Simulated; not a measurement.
# NaGeN: one candidate of a structure search, part 2 of 3

The task: take a trial cell of NaGeN to zero force and stress.

DFT PBE, scalar-relativistic, plane waves, PAW. The steps go on from the part before.

## 3. Rough relaxation on the coarse mesh

The input, input.yaml:

```yaml
crystal:
  lattice:
    - [-2.02619676, 2.36146999, 2.80064304]
    - [2.02619676, -2.36146999, 2.80064304]
    - [2.02619676, 2.36146999, -2.80064304]
  atoms:
    - { symbol: Na, position: [0.5, 0.5, 0.0] }
    - { symbol: Ge, position: [0.0, 0.5, 0.5] }
    - { symbol: "N", position: [0.5, 0.0, 0.5] }
basis:
  ecutwfc: 420
kpoints:
  mp_grid: { grid: [6, 6, 6] }
hamiltonian:
  xc: pbe
scf:
  occupations: { method: gaussian, width: 0.1 }
  lower_state_search: "off"
output:
  forces: true
  stress: true
  eigenvalues: true
relax:
  adjacent_minimum: "off"
  f_tol: 0.04
  max_steps: 70
  cell: { stress_tol: 0.4 }
```

Started as:

```bash
$ dft run input.yaml --threads 1 --pin off --max-ram 2560MiB --backend cpu --events-out ev --progress --plain --runs-dir out
```

Log:

```text
Warning: RAYON_NUM_THREADS=1 ignored (pool sized by the plan → 1); use --threads N
Engine: dft, x86_64-unknown-linux-gnu
Pseudopotentials: kind: paw
Pseudopotential: Na, paw, valence charge 9, recommended cutoff 420 eV (normal), Na.paw
Pseudopotential: Ge, paw, valence charge 14, recommended cutoff 420 eV (normal), Ge.paw
Pseudopotential: N, paw, valence charge 5, recommended cutoff 420 eV (normal), N.paw
Functional definition: PBE
  parameter kappa = 0.804
  parameter beta = 0.06672455060314922
  exchange = pbe_x(kappa = kappa, mu = beta*pi^2/3)
  correlation = pbe_c(beta = beta)
Crystal: 3 atoms, lattice volume = 53.602 Å³
Basis set: ecut = 420 eV, 1033 PW (Γ), exchange–correlation on 60×60×60 points (8 copies of the dense FFT grid, shifted against one another)
Bands: 18, of which v1, the nominal top of the filled ones, is band 14 counted from 1 (13 counted from 0)
Symmetry: 8 space group operations
Space group: Immm (ITA 71), of the structure as read, at distance tolerance 3.8e-5 Å
k-points: 46 of 216
Non-local potential: Na, projectors of the file, l = 0: 3, l = 1: 2, l = 2: 1
Non-local potential: Ge, projectors of the file, l = 0: 2, l = 1: 2, l = 2: 3, l = 3: 1
Non-local potential: N, projectors of the file, l = 0: 2, l = 1: 2, l = 2: 1
PAW form: soft (Blöchl's): semilocal exchange-correlation on the pseudo side does not see the compensation charge
PAW one-centre angular grid: Na, 110 points (default); XC on 64 Gauss nodes
PAW one-centre angular grid: Ge, 590 points (default); XC on 64 Gauss nodes
PAW one-centre angular grid: N, 110 points (default); XC on 64 Gauss nodes
Initial density: superposition of atomic densities (neutral atoms: chi_scale 0, normalization atom), corrected by the library's trained network
Initial wavefunctions: pseudopotential atomic-orbital guess
Functional: x = pbe(κ = 0.804, μ = 0.2195149727645171), c = pbe(β = 0.06672455060314922)
SCF iter   1: F=—  HF=-6160.206942 eV  |F-HF|=—  |Δ(HF+E_count)|=         —  Δρ=7.68e-3  dr2=3.07e-2  ethr=1.77e-3  ⟨swp⟩=5.6  Hψ=3778  notcnv=0
preconditioner: auto → none  [insulator: Δε(μ)=0.279 eV  Ē_g=20.027 eV  σ=0.100 eV  W_gap=0.86  n_scr=14 (ndim 8)  ℏωp=25.9 eV  f_vac=0.015  D(μ)=0.48/eV (n_scr^D=0)  ε∞_Penn≈2.7]
SCF iter   2: F=—  HF=-6160.221493 eV  |F-HF|=—  |Δ(HF+E_count)|=   1.46e-2  Δρ=1.50e-2  dr2=2.02e-1  ethr=1.09e-4  ⟨swp⟩=2.0  Hψ=1569  notcnv=0
SCF iter   3: F=—  HF=-6160.202646 eV  |F-HF|=—  |Δ(HF+E_count)|=   1.88e-2  Δρ=4.49e-3  dr2=1.69e-2  ethr=1.09e-4  ⟨swp⟩=2.0  Hψ=1205  notcnv=0
SCF iter   4: F=—  HF=-6160.200806 eV  |F-HF|=—  |Δ(HF+E_count)|=   1.84e-3  Δρ=8.37e-4  dr2=5.46e-4  ethr=6.02e-5  ⟨swp⟩=1.0  Hψ=1100  notcnv=0
SCF iter   5: F=—  HF=-6160.200776 eV  |F-HF|=—  |Δ(HF+E_count)|=   3.03e-5  Δρ=1.20e-4  dr2=6.05e-6  ethr=1.95e-6  ⟨swp⟩=1.0  Hψ=830  notcnv=0
SCF iter   6: F=—  HF=-6160.200784 eV  |F-HF|=—  |Δ(HF+E_count)|=   8.24e-6  Δρ=2.85e-5  dr2=2.56e-7  ethr=2.16e-8  ⟨swp⟩=2.5  Hψ=1256  notcnv=0
SCF iter   7: F=-6160.200784 eV  HF=-6160.200784 eV  |F-HF|=3.96e-9  |Δ(HF+E_count)|=   2.21e-7  Δρ=7.24e-6  dr2=1.34e-8  ethr=3.57e-10  ⟨swp⟩=5.0  Hψ=3685  notcnv=0
SCF 1 converged in 7 iterations: F = -6160.200784 eV  dr2 = 1.34e-8
relax step   1: F+E_penalty+E_count = -6160.20078411 eV  Δ(F+E_penalty+E_count) = +0.000e0 eV  max|allowed force component| = 6.677e-29 eV/Å  Δτ_max = 0.0000 Å  P = +5.751 GPa  Ω = 53.602 Å³  (7 SCF iters, dr2 threshold 1.00e-7 eV, accepted)
Crystal: 3 atoms, lattice volume = 53.433 Å³
Basis set: ecut = 420 eV, 1027 PW (Γ), exchange–correlation on 60×60×60 points (8 copies of the dense FFT grid, shifted against one another)
Initial density: handed on by an earlier stage of this run
Initial wavefunctions: those handed on with the density
iter 1 solved again at ethr=1.89e-5 eV; its pass at ethr=3.10e-3 eV (dr2=5.29e-3 eV) is discarded
SCF iter   1: F=—  HF=-6160.740715 eV  |F-HF|=—  |Δ(HF+E_count)|=         —  Δρ=3.37e-3  dr2=5.34e-3  ethr=1.89e-5  ⟨swp⟩=2.7  Hψ=5281  notcnv=0
preconditioner: auto → Kerker (q_TF=auto, 2.450 Å⁻¹)  [metal: Δε(μ)=0.093 eV  Ē_g=20.072 eV  σ=0.100 eV  W_gap=0.42  n_scr=14 (ndim 8)  ℏωp=25.9 eV  f_vac=0.004  D(μ)=1.66/eV (n_scr^D=14)]
SCF iter   2: F=—  HF=-6160.740268 eV  |F-HF|=—  |Δ(HF+E_count)|=   4.48e-4  Δρ=1.84e-3  dr2=1.74e-3  ethr=1.89e-5  ⟨swp⟩=1.0  Hψ=828  notcnv=0
SCF iter   3: F=—  HF=-6160.740070 eV  |F-HF|=—  |Δ(HF+E_count)|=   1.98e-4  Δρ=3.06e-4  dr2=5.52e-5  ethr=6.22e-6  ⟨swp⟩=1.6  Hψ=863  notcnv=0
SCF iter   4: F=—  HF=-6160.740069 eV  |F-HF|=—  |Δ(HF+E_count)|=   2.46e-7  Δρ=1.56e-4  dr2=1.48e-5  ethr=1.97e-7  ⟨swp⟩=2.0  Hψ=1341  notcnv=0
SCF iter   5: F=—  HF=-6160.740066 eV  |F-HF|=—  |Δ(HF+E_count)|=   3.23e-6  Δρ=5.11e-5  dr2=1.02e-6  ethr=5.29e-8  ⟨swp⟩=2.0  Hψ=1356  notcnv=0
SCF iter   6: F=-6160.740068 eV  HF=-6160.740068 eV  |F-HF|=5.89e-8  |Δ(HF+E_count)|=   1.29e-6  Δρ=1.35e-5  dr2=9.85e-8  ethr=1.07e-9  ⟨swp⟩=5.0  Hψ=3689  notcnv=0
SCF 2 converged in 6 iterations: F = -6160.740068 eV  dr2 = 9.85e-8
relax step   2: F+E_penalty+E_count = -6160.74006757 eV  Δ(F+E_penalty+E_count) = -5.393e-1 eV  max|allowed force component| = 2.334e-28 eV/Å  Δτ_max = 0.0000 Å  P = +3.324 GPa  Ω = 53.433 Å³  energy of the carried Pulay correction = +1.077e-4 eV  (6 SCF iters, dr2 threshold 3.00e-7 eV, accepted)
Crystal: 3 atoms, lattice volume = 53.058 Å³
Basis set: ecut = 420 eV, 1007 PW (Γ), exchange–correlation on 60×60×60 points (8 copies of the dense FFT grid, shifted against one another)
iter 1 solved again at ethr=3.38e-5 eV; its pass at ethr=3.10e-3 eV (dr2=9.46e-3 eV) is discarded
SCF iter   1: F=—  HF=-6161.274930 eV  |F-HF|=—  |Δ(HF+E_count)|=         —  Δρ=5.20e-3  dr2=9.40e-3  ethr=3.38e-5  ⟨swp⟩=1.7  Hψ=5136  notcnv=0
preconditioner: auto → Kerker (q_TF=auto, 2.453 Å⁻¹)  [metal: Δε(μ)=0.075 eV  Ē_g=20.244 eV  σ=0.100 eV  W_gap=0.40  n_scr=12 (ndim 8)  ℏωp=26.0 eV  f_vac=0.003  D(μ)=1.87/eV (n_scr^D=16)]
SCF iter   2: F=—  HF=-6161.274137 eV  |F-HF|=—  |Δ(HF+E_count)|=   7.93e-4  Δρ=2.55e-3  dr2=2.68e-3  ethr=3.36e-5  ⟨swp⟩=1.0  Hψ=828  notcnv=0
SCF iter   3: F=—  HF=-6161.273897 eV  |F-HF|=—  |Δ(HF+E_count)|=   2.40e-4  Δρ=3.55e-4  dr2=7.49e-5  ethr=9.56e-6  ⟨swp⟩=1.0  Hψ=830  notcnv=0
SCF iter   4: F=—  HF=-6161.273919 eV  |F-HF|=—  |Δ(HF+E_count)|=   2.17e-5  Δρ=1.82e-4  dr2=1.59e-5  ethr=2.68e-7  ⟨swp⟩=2.0  Hψ=1394  notcnv=0
SCF iter   5: F=—  HF=-6161.273906 eV  |F-HF|=—  |Δ(HF+E_count)|=   1.24e-5  Δρ=6.95e-5  dr2=1.65e-6  ethr=5.67e-8  ⟨swp⟩=2.0  Hψ=1372  notcnv=0
SCF iter   6: F=-6161.273908 eV  HF=-6161.273908 eV  |F-HF|=1.08e-7  |Δ(HF+E_count)|=   2.12e-6  Δρ=1.75e-5  dr2=1.89e-7  ethr=1.07e-9  ⟨swp⟩=5.3  Hψ=3706  notcnv=0
SCF 3 converged in 6 iterations: F = -6161.273908 eV  dr2 = 1.89e-7
relax step   3: F+E_penalty+E_count = -6161.27390839 eV  Δ(F+E_penalty+E_count) = -5.338e-1 eV  max|allowed force component| = 3.379e-29 eV/Å  Δτ_max = 0.0000 Å  P = +1.409 GPa  Ω = 53.058 Å³  energy of the carried Pulay correction = +4.425e-4 eV  (6 SCF iters, dr2 threshold 3.00e-7 eV, accepted)
[... from here on, the SCF cycles and remarks between the steps are left out ...]
relax step   4: F+E_penalty+E_count = -6161.80949352 eV  Δ(F+E_penalty+E_count) = -5.356e-1 eV  max|allowed force component| = 8.349e-30 eV/Å  Δτ_max = 0.0000 Å  P = +0.729 GPa  Ω = 52.071 Å³  energy of the carried Pulay correction = +1.482e-3 eV  (6 SCF iters, dr2 threshold 3.00e-7 eV, accepted)
relax step   5: F+E_penalty+E_count = -6162.35490080 eV  Δ(F+E_penalty+E_count) = -5.454e-1 eV  max|allowed force component| = 8.447e-30 eV/Å  Δτ_max = 0.0000 Å  P = +1.666 GPa  Ω = 50.822 Å³  energy of the carried Pulay correction = +2.860e-3 eV  (7 SCF iters, dr2 threshold 3.00e-7 eV, accepted)
relax step   6: F+E_penalty+E_count = -6162.81226716 eV  Δ(F+E_penalty+E_count) = -4.574e-1 eV  max|allowed force component| = 3.379e-29 eV/Å  Δτ_max = 0.0000 Å  P = +3.786 GPa  Ω = 49.750 Å³  energy of the carried Pulay correction = +4.041e-3 eV  (6 SCF iters, dr2 threshold 3.00e-7 eV, accepted)
relax step   7: F+E_penalty+E_count = -6163.18959453 eV  Δ(F+E_penalty+E_count) = -3.773e-1 eV  max|allowed force component| = 4.997e-29 eV/Å  Δτ_max = 0.0000 Å  P = +3.361 GPa  Ω = 50.244 Å³  energy of the carried Pulay correction = +3.335e-3 eV  (8 SCF iters, dr2 threshold 3.00e-7 eV, accepted)
relax step   8: F+E_penalty+E_count = -6163.33430152 eV  Δ(F+E_penalty+E_count) = -1.447e-1 eV  max|allowed force component| = 7.501e-29 eV/Å  Δτ_max = 0.0000 Å  P = +3.098 GPa  Ω = 51.277 Å³  energy of the carried Pulay correction = +2.055e-3 eV  (7 SCF iters, dr2 threshold 3.00e-7 eV, accepted)
relax step   9: F+E_penalty+E_count = -6163.34685477 eV  Δ(F+E_penalty+E_count) = -1.255e-2 eV  max|allowed force component| = 7.714e-29 eV/Å  Δτ_max = 0.0000 Å  P = -0.459 GPa  Ω = 53.157 Å³  energy of the carried Pulay correction = -9.224e-5 eV  (7 SCF iters, dr2 threshold 3.00e-7 eV, accepted)
relax step  10: F+E_penalty+E_count = -6163.34879565 eV  Δ(F+E_penalty+E_count) = -1.941e-3 eV  max|allowed force component| = 3.155e-30 eV/Å  Δτ_max = 0.0000 Å  P = +0.026 GPa  Ω = 52.985 Å³  energy of the carried Pulay correction = +8.193e-5 eV  (6 SCF iters, dr2 threshold 3.00e-7 eV, accepted)
relax step  11: F+E_penalty+E_count = -6163.55149212 eV  Δ(F+E_penalty+E_count) = -2.027e-1 eV  max|allowed force component| = 8.415e-30 eV/Å  Δτ_max = 0.0000 Å  P = +4.079 GPa  Ω = 52.985 Å³  stress off target by 7.35e0 GPa  SCF on the basis re-selected at this cell (its energy is not comparable with the rows above)  (9 SCF iters)
relax step  12: F+E_penalty+E_count = -6163.64489073 eV  Δ(F+E_penalty+E_count) = -9.340e-2 eV  max|allowed force component| = 8.415e-30 eV/Å  Δτ_max = 0.0000 Å  P = +2.237 GPa  Ω = 55.951 Å³  energy of the carried Pulay correction = -3.428e-3 eV  (7 SCF iters, dr2 threshold 3.00e-7 eV, accepted)
relax step  13: F+E_penalty+E_count = -6163.69236014 eV  Δ(F+E_penalty+E_count) = -4.747e-2 eV  max|allowed force component| = 1.157e-29 eV/Å  Δτ_max = 0.0000 Å  P = +0.886 GPa  Ω = 58.956 Å³  energy of the carried Pulay correction = -6.737e-3 eV  (6 SCF iters, dr2 threshold 3.00e-7 eV, accepted)
relax step  14: F+E_penalty+E_count = -6163.70178598 eV  Δ(F+E_penalty+E_count) = -9.426e-3 eV  max|allowed force component| = 8.592e-29 eV/Å  Δτ_max = 0.0000 Å  P = +0.001 GPa  Ω = 61.004 Å³  energy of the carried Pulay correction = -8.880e-3 eV  (5 SCF iters, dr2 threshold 3.00e-7 eV, accepted)
relax step  15: F+E_penalty+E_count = -6163.70235623 eV  Δ(F+E_penalty+E_count) = -5.703e-4 eV  max|allowed force component| = 1.735e-29 eV/Å  Δτ_max = 0.0000 Å  P = -0.079 GPa  Ω = 61.250 Å³  energy of the carried Pulay correction = -9.129e-3 eV  (7 SCF iters, accepted)
relax step  16: F+E_penalty+E_count = -6163.73041078 eV  Δ(F+E_penalty+E_count) = -2.805e-2 eV  max|allowed force component| = 1.630e-29 eV/Å  Δτ_max = 0.0000 Å  P = +0.513 GPa  Ω = 61.250 Å³  stress off target by 1.21e0 GPa  SCF on the basis re-selected at this cell (its energy is not comparable with the rows above)  (8 SCF iters)
relax step  17: F+E_penalty+E_count = -6163.73767637 eV  Δ(F+E_penalty+E_count) = -7.266e-3 eV  max|allowed force component| = 1.972e-29 eV/Å  Δτ_max = 0.0000 Å  P = +0.224 GPa  Ω = 62.770 Å³  energy of the carried Pulay correction = -1.716e-3 eV  (6 SCF iters, dr2 threshold 3.00e-7 eV, accepted)
relax step  18: F+E_penalty+E_count = -6163.73878213 eV  Δ(F+E_penalty+E_count) = -1.106e-3 eV  max|allowed force component| = 6.574e-31 eV/Å  Δτ_max = 0.0000 Å  P = +0.046 GPa  Ω = 63.911 Å³  energy of the carried Pulay correction = -3.217e-3 eV  (5 SCF iters, dr2 threshold 3.00e-7 eV, accepted)
iter 1 solved again at ethr=3.18e-7 eV; its pass at ethr=3.10e-3 eV (dr2=8.92e-5 eV) is discarded
SCF iter   1: F=—  HF=-6163.723560 eV  |F-HF|=—  |Δ(HF+E_count)|=         —  Δρ=1.06e-3  dr2=9.99e-5  ethr=3.18e-7  ⟨swp⟩=2.4  Hψ=5690  notcnv=0
preconditioner: auto → LDOS  [metal: Δε(μ)=0.021 eV  Ē_g=7.469 eV  σ=0.100 eV  W_gap=0.12  n_scr=14 (ndim 8)  ℏωp=13.1 eV  f_vac=0.046  D(μ)=2.09/eV (n_scr^D=14)  β→1.0]
SCF iter   2: F=—  HF=-6163.743104 eV  |F-HF|=—  |Δ(HF+E_count)|=   1.95e-2  Δρ=2.68e-4  dr2=6.33e-5  ethr=3.18e-7  ⟨swp⟩=2.1  Hψ=1199  notcnv=0
SCF iter   3: F=—  HF=-6163.743020 eV  |F-HF|=—  |Δ(HF+E_count)|=   8.34e-5  Δρ=1.14e-4  dr2=1.01e-5  ethr=2.26e-7  ⟨swp⟩=1.2  Hψ=839  notcnv=0
SCF iter   4: F=—  HF=-6163.743095 eV  |F-HF|=—  |Δ(HF+E_count)|=   7.51e-5  Δρ=2.39e-5  dr2=5.80e-7  ethr=3.61e-8  ⟨swp⟩=2.0  Hψ=968  notcnv=0
SCF iter   5: F=—  HF=-6163.743098 eV  |F-HF|=—  |Δ(HF+E_count)|=   2.22e-6  Δρ=1.43e-5  dr2=9.73e-8  ethr=2.07e-9  ⟨swp⟩=2.0  Hψ=1430  notcnv=0
SCF iter   6: F=—  HF=-6163.743098 eV  |F-HF|=—  |Δ(HF+E_count)|=   2.46e-8  Δρ=5.40e-6  dr2=3.85e-8  ethr=3.47e-10  ⟨swp⟩=2.0  Hψ=1420  notcnv=0
SCF iter   7: F=-6163.743098 eV  HF=-6163.743098 eV  |F-HF|=4.07e-10  |Δ(HF+E_count)|=  8.21e-10  Δρ=7.08e-7  dr2=3.62e-10  ethr=6.86e-12  ⟨swp⟩=3.2  Hψ=3333  notcnv=0
SCF 19 converged in 7 iterations: F = -6163.743098 eV  dr2 = 3.62e-10
relax step  19: F+E_penalty+E_count = -6163.74309760 eV  Δ(F+E_penalty+E_count) = -4.315e-3 eV  max|allowed force component| = 6.574e-31 eV/Å  Δτ_max = 0.0000 Å  P = +0.070 GPa  Ω = 63.911 Å³  stress off target by 2.38e-1 GPa  SCF on the basis re-selected at this cell (its energy is not comparable with the rows above)  (7 SCF iters)
basis re-selected at this cell: Δ(F+E_penalty+E_count) = -4.315e-3 eV, ΔP = +0.024 GPa vs the last step (what re-selecting the basis moved, of the pressure what is left beyond the Pulay correction that the steps carried, after the strain that the cell walked since its last selection, with what the two solves' SCF thresholds leave and, on support functions, any second-order correction that the steps lacked; it is no measure of the basis error at this ecutwfc). This SCF's stress stands 2.38e-1 GPa from its target on what of the cell is left free (relax.cell.stress_tol is 4.00e-1 GPa) and its largest allowed force component is 6.57e-31 eV/Å (relax.f_tol is 4.00e-2 eV/Å): within both
SCF converged after 7 iterations
Free energy (F): -6163.743098 eV
Harris-Foulkes:  -6163.743098 eV  (|F-HF|=4.07e-10)
Internal energy: -6163.732731 eV  (E = F + TS)
E sigma→0 (E₀):  -6163.737914 eV
Entropy (-TS):   -0.010367 eV (-3.456 meV/atom)
Fermi energy:    4.794460 eV
--- Per-component energies (eV) ---
  E_band       = -429.602994
  E_kinetic    = 356.708607
  E_local      = -4326.846717  (includes V_loc(G=0)·N_el)
  E_nonlocal   = 579.573367
  E_hartree    = 1758.782468
  E_xc         = -172.575833
  E_vxc        = -188.186461  (∫ρ·V_xc dr)
  E_paw        = -2408.230702  (= ΣΔE_a)
  E_vpaw       = -368.416845  (= ΣTr[D̂ρ^β])
  E_aug_tail   = 0.000329  (compensation charges beyond the density's cutoff)
  E_ewald      = -1951.144251
  E_smearing   = -0.010367  (= −TS)
  E_closure    = -0.000000  (closes the sum)
  Σ components = -6163.743098   (vs F -6163.743098, Δ=0.00e0)
--- Forces (eV/Å), atoms counted from 1 ---
  atom   1  Na     0.00000000     0.00000000     0.00000000
  atom   2  Ge     0.00000000     0.00000000     0.00000000
  atom   3  N      0.00000000     0.00000000    -0.00000000
  max |Σ_I F_I| component: 3.94e-31 eV/Å
--- Stress (GPa, compression-positive) ---
       -0.036485       0.000000       0.000000
        0.000000       0.238022       0.000000
        0.000000       0.000000       0.008207
  P = ⅓ Tr σ = 0.0699 GPa (0.699 kbar)
--- Band table (eV; the first three rows and the last of 46) ---
  k-point 0: bands = ["-47.5513", "-20.3016", "-20.1894", "-20.1882", "-20.1369", "-20.1159", "-19.4988", "-19.4950", "-19.4234", "-10.5769", "-1.2915", "0.0849", "1.1831", "1.6993", "7.0175", "7.9435", "7.9623", "9.8543"]
  k-point 1: bands = ["-47.5513", "-20.3025", "-20.1896", "-20.1881", "-20.1368", "-20.1164", "-19.4991", "-19.4944", "-19.4246", "-10.5429", "-1.3031", "0.0589", "1.0577", "1.5835", "6.5276", "7.8505", "8.5438", "10.2264"]
  k-point 2: bands = ["-47.5512", "-20.3042", "-20.1900", "-20.1878", "-20.1367", "-20.1175", "-19.4999", "-19.4932", "-19.4269", "-10.4736", "-1.3262", "-0.0046", "0.7499", "1.4478", "6.2127", "7.7361", "8.4623", "11.3098"]
  k-point 45: bands = ["-47.5512", "-20.3024", "-20.1898", "-20.1868", "-20.1362", "-20.1156", "-19.5028", "-19.4958", "-19.4253", "-10.4291", "-1.3791", "0.3121", "0.6285", "0.6784", "6.9220", "6.9565", "7.5569", "13.3273"]
--- Relaxed structure (16 steps of the walk, 16 accepted, 3 SCFs on fresh bases) ---
  F+E_penalty+E_count = -6163.74309760 eV   max|allowed force component| = 6.574e-31 eV/Å   (the final SCF, on the basis selected at the relaxed cell)
  cell:  # Å, volume = 63.9106 Å³
    - [-2.470590118855923, 3.4172331236996287, 1.8925077042049558]
    - [2.470590118855923, -3.4172331236996287, 1.8925077042049558]
    - [2.470590118855923, 3.4172331236996287, -1.8925077042049558]
  atoms:
    - { symbol: Na, position: [0.4999999999999999, 0.4999999999999999, 0.0] }
    - { symbol: Ge, position: [-2.1566208142666678e-34, 0.5, 0.5] }
    - { symbol: N, position: [0.5, 4.5607103203109285e-35, 0.5] }
```

Wall time 1.9 min (1 thread of Intel Xeon at 2.50GHz (Skylake/Cascade Lake), shared host); peak memory 0.4 GiB.

Relaxation path:

```
step  energy from step 1 (eV/cell)  largest force component (eV/Å)  pressure (GPa)  volume (Å³)
   1                        0.0000                          0.0000            5.75        53.60
   2                       -0.5393                          0.0000            3.32        53.43
   3                       -1.0731                          0.0000            1.41        53.06
   4                       -1.6087                          0.0000            0.73        52.07
   5                       -2.1541                          0.0000            1.67        50.82
   6                       -2.6115                          0.0000            3.79        49.75
   7                       -2.9888                          0.0000            3.36        50.24
   8                       -3.1335                          0.0000            3.10        51.28
   9                       -3.1461                          0.0000           -0.46        53.16
  10                       -3.1480                          0.0000            0.03        52.99
  11                       -3.3507                          0.0000            4.08        52.99
  12                       -3.4441                          0.0000            2.24        55.95
  13                       -3.4916                          0.0000            0.89        58.96
  14                       -3.5010                          0.0000            0.00        61.00
  15                       -3.5016                          0.0000           -0.08        61.25
  16                       -3.5296                          0.0000            0.51        61.25
  17                       -3.5369                          0.0000            0.22        62.77
  18                       -3.5380                          0.0000            0.05        63.91
  19                       -3.5423                          0.0000            0.07        63.91
```

Step 1 is the start. Steps 11, 16, 19 each repeat the geometry before them on a plane-wave basis chosen anew, so the energy can jump there without any move.

Lengths and angles in the start's conventional setting:

|  | before | after | change |
| --- | --- | --- | --- |
| a (Å) | 4.052 | 4.941 | +21.9 % |
| b (Å) | 4.723 | 6.834 | +44.7 % |
| c (Å) | 5.601 | 3.785 | -32.4 % |
| volume (Å³/atom) | 17.87 | 21.30 | +19.2 % |
| shortest distance (Å) | 2.026 | 1.893 | -6.6 % |
| space group (0.01 Å) | Immm | Immm | same |

Forces and stress were held to the start's 8 operations: a distortion of lower symmetry was not tested.

(Continued in part 3 of 3.)
